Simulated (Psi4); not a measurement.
**HBr (SMILES Br) at CCSD(T)/pcseg-2 (sweep point 10)**

Aim: the vertical ionisation energy of HBr at CCSD(T)/pcseg-2 (sweep point 10), from 2 runs. 

Program for the calculation: Psi4 1.11.

## Step 1: Starting point

The species is HBr (2 atoms), meant as a singlet with charge 0. SMILES: `Br`. The coordinates come from a PBE0-D4/def2-TZVP relaxation.

Bond lengths: Br1–H2 1.420 Å.

## Step 2: A single-point energy at CCSD(T)/pcseg-2 (sweep point 10)

Contents of brh.inp:

```
memory 1600 MB

molecule {
  0 1
  Br    -0.603220     0.217960    -0.305050
  H      0.603220    -0.217960     0.305050
  symmetry c1
}

set {
  basis           pcseg-2
  reference       rhf
  puream          true
  scf_type        pk
  num_frozen_docc 9
}

e = energy('ccsd(t)')
print_variables()
```

On the command line:

```
$ psi4 -n 1 brh.inp brh.out
```

brh.out:

```text
[...]
  Running in c1 symmetry.
[...]
  Nuclear repulsion =   13.038750007487819
[...]
  Multiplicity = 1
[...]
  Nalpha       = 18
  Nbeta        = 18
[...]
    Number of basis functions: 57
[...]
   @RHF iter   1: -2572.83252791414270   -1.62005e+00   1.68820e-02 ADIIS/DIIS
[...]
   @RHF iter  10: -2573.02083128123240   -3.63798e-12   8.62286e-10 DIIS
[...]
    Orbital Energies [Eh]
    ---------------------
    Doubly Occupied:
       1A   -489.918843     2A    -65.094260     3A    -58.450285
       4A    -58.449017     5A    -58.449017     6A     -9.832635
       7A     -7.445948     8A     -7.439154     9A     -7.439154
      10A     -3.191178    11A     -3.187182    12A     -3.187182
      13A     -3.178832    14A     -3.178832    15A     -1.032583
      16A     -0.581363    17A     -0.434240    18A     -0.434240
[...]
  @RHF Final Energy: -2573.02083128123240
   => Energetics <=
    Nuclear Repulsion Energy =             13.0387500074878186
    One-Electron Energy =               -3610.2712692551031068
    Two-Electron Energy =                1024.2116879663826694
    Total Energy =                      -2573.0208312812324039
[...]
 Multipole Moments:
 ------------------------------------------------------------------------------------
     Multipole            Electronic (a.u.)      Nuclear  (a.u.)        Total (a.u.)
 ------------------------------------------------------------------------------------
 L = 1.  Multiply by 2.5417464519 to convert [e a0] to [Debye]
 Dipole X            :          0.0000000            0.0000000            0.0000000
 Dipole Y            :         -0.0000000           -0.0000000           -0.0000000
 Dipole Z            :         -1.0579106            1.4657917            0.4078811
 Magnitude           :                                                    0.4078811
[...]
      * MP2 total energy                      = -2573.255140010082869
[...]
      * CCSD total energy                     = -2573.269361611643490
[...]
      * CCSD(T) total energy                  = -2573.277520624193585
[...]
```

Wall time 8.1 s (1 thread of Intel Xeon at 2.70GHz, shared host); peak memory 0.29 GiB.

## Step 3: The doublet cation, same level

Contents of input.dat:

```
memory 1600 mb

molecule system {
  1 2
  Br    -0.603220     0.217960    -0.305050
  H      0.603220    -0.217960     0.305050
  symmetry c1
}

set globals {
  basis pcseg-2
  reference uhf
  puream true
  scf_type pk
  num_frozen_docc 9
  maxiter 100
}

energy("ccsd(t)")
```

On the command line:

```
$ psi4 -i input.dat -o output.dat -n 1
```

output.dat:

```text
[...]
  Running in c1 symmetry.
[...]
  Nuclear repulsion =   13.038750007487819
[...]
  Multiplicity = 2
[...]
  Nalpha       = 18
  Nbeta        = 17
[...]
    Number of basis functions: 57
[...]
   @UHF iter   1: -2572.51538672987999   -1.30291e+00   1.45126e-02 ADIIS/DIIS
[...]
   @UHF iter  12: -2572.62837061318487   -6.36646e-12   4.89890e-09 DIIS
[...]
   @S^2 Observed:                7.601275200E-01
[...]
    Orbital Energies [Eh]
    ---------------------
    Alpha Occupied:
       1A   -490.317953     2A    -65.489741     3A    -58.851157
       4A    -58.844225     5A    -58.842855     6A    -10.229727
       7A     -7.853253     8A     -7.834972     9A     -7.827875
      10A     -3.590062    11A     -3.588004    12A     -3.579266
      13A     -3.570126    14A     -3.569419    15A     -1.428612
      16A     -0.922528    17A     -0.857053    18A     -0.786209
    Alpha Virtual:
      19A     -0.158462    20A     -0.031219    21A      0.074121
      22A      0.097084    23A      0.097861    24A      0.133084
      25A      0.167365    26A      0.172523    27A      0.173684
[...]
  @UHF Final Energy: -2572.62837061318487
   => Energetics <=
    Nuclear Repulsion Energy =             13.0387500074878186
    One-Electron Energy =               -3596.4699048768943612
    Two-Electron Energy =                1010.8027842562216847
    Total Energy =                      -2572.6283706131844156
  UHF NO Occupations:
  HONO-2 :   16  A 1.9994265
  HONO-1 :   17  A 1.9958860
[...]
 Multipole Moments:
 ------------------------------------------------------------------------------------
     Multipole            Electronic (a.u.)      Nuclear  (a.u.)        Total (a.u.)
 ------------------------------------------------------------------------------------
 L = 1.  Multiply by 2.5417464519 to convert [e a0] to [Debye]
 Dipole X            :          0.0000000            0.0000000            0.0000000
 Dipole Y            :         -0.0000000           -0.0000000           -0.0000000
 Dipole Z            :         -0.8421657            1.4657917            0.6236260
 Magnitude           :                                                    0.6236260
[...]
      * MP2 total energy                      = -2572.824805193195971
[...]
      * CCSD total energy                     = -2572.842985398456676
[...]
      * CCSD(T) total energy                     = -2572.849366349406409
[...]
```

It took 15 s on 1 thread of Intel Xeon at 2.70GHz, shared host; peak memory 0.29 GiB.

## Step 4: Results

At CCSD(T)/pcseg-2 (sweep point 10), 9 core orbitals frozen:

```
                                                                  quantity           value
                                                 singlet HBr: total energy  -2573.27752 Eh
                          singlet HBr: HOMO energy (Hartree–Fock orbitals)       -11.82 eV
                          singlet HBr: LUMO energy (Hartree–Fock orbitals)         2.60 eV
                        singlet HBr: HOMO–LUMO gap (Hartree–Fock orbitals)        14.42 eV
                  singlet HBr: correlation energy (9 core orbitals frozen)      -256.7 mEh
                                               singlet HBr: (T) correction       -8.16 mEh
                                                singlet HBr: T1 diagnostic           0.005
                                              doublet cation: total energy  -2572.84937 Eh
doublet cation: HOMO energy (Hartree–Fock orbitals) (highest over α and β)       -20.78 eV
 doublet cation: LUMO energy (Hartree–Fock orbitals) (lowest over α and β)        -9.69 eV
               doublet cation: correlation energy (9 core orbitals frozen)      -221.0 mEh
                                            doublet cation: (T) correction       -6.38 mEh
                         doublet cation: ⟨S²⟩ of the reference determinant           0.760
                                             doublet cation: T1 diagnostic           0.009
                        vertical ionisation energy (to the doublet cation)       11.651 eV
```

What this shows: Removing an electron at fixed nuclei costs 11.65 eV (269 kcal/mol). The triples (singlet HBr) make up 3.2 % of the correlation energy. The triples (doublet cation) make up 2.9 % of the correlation energy.
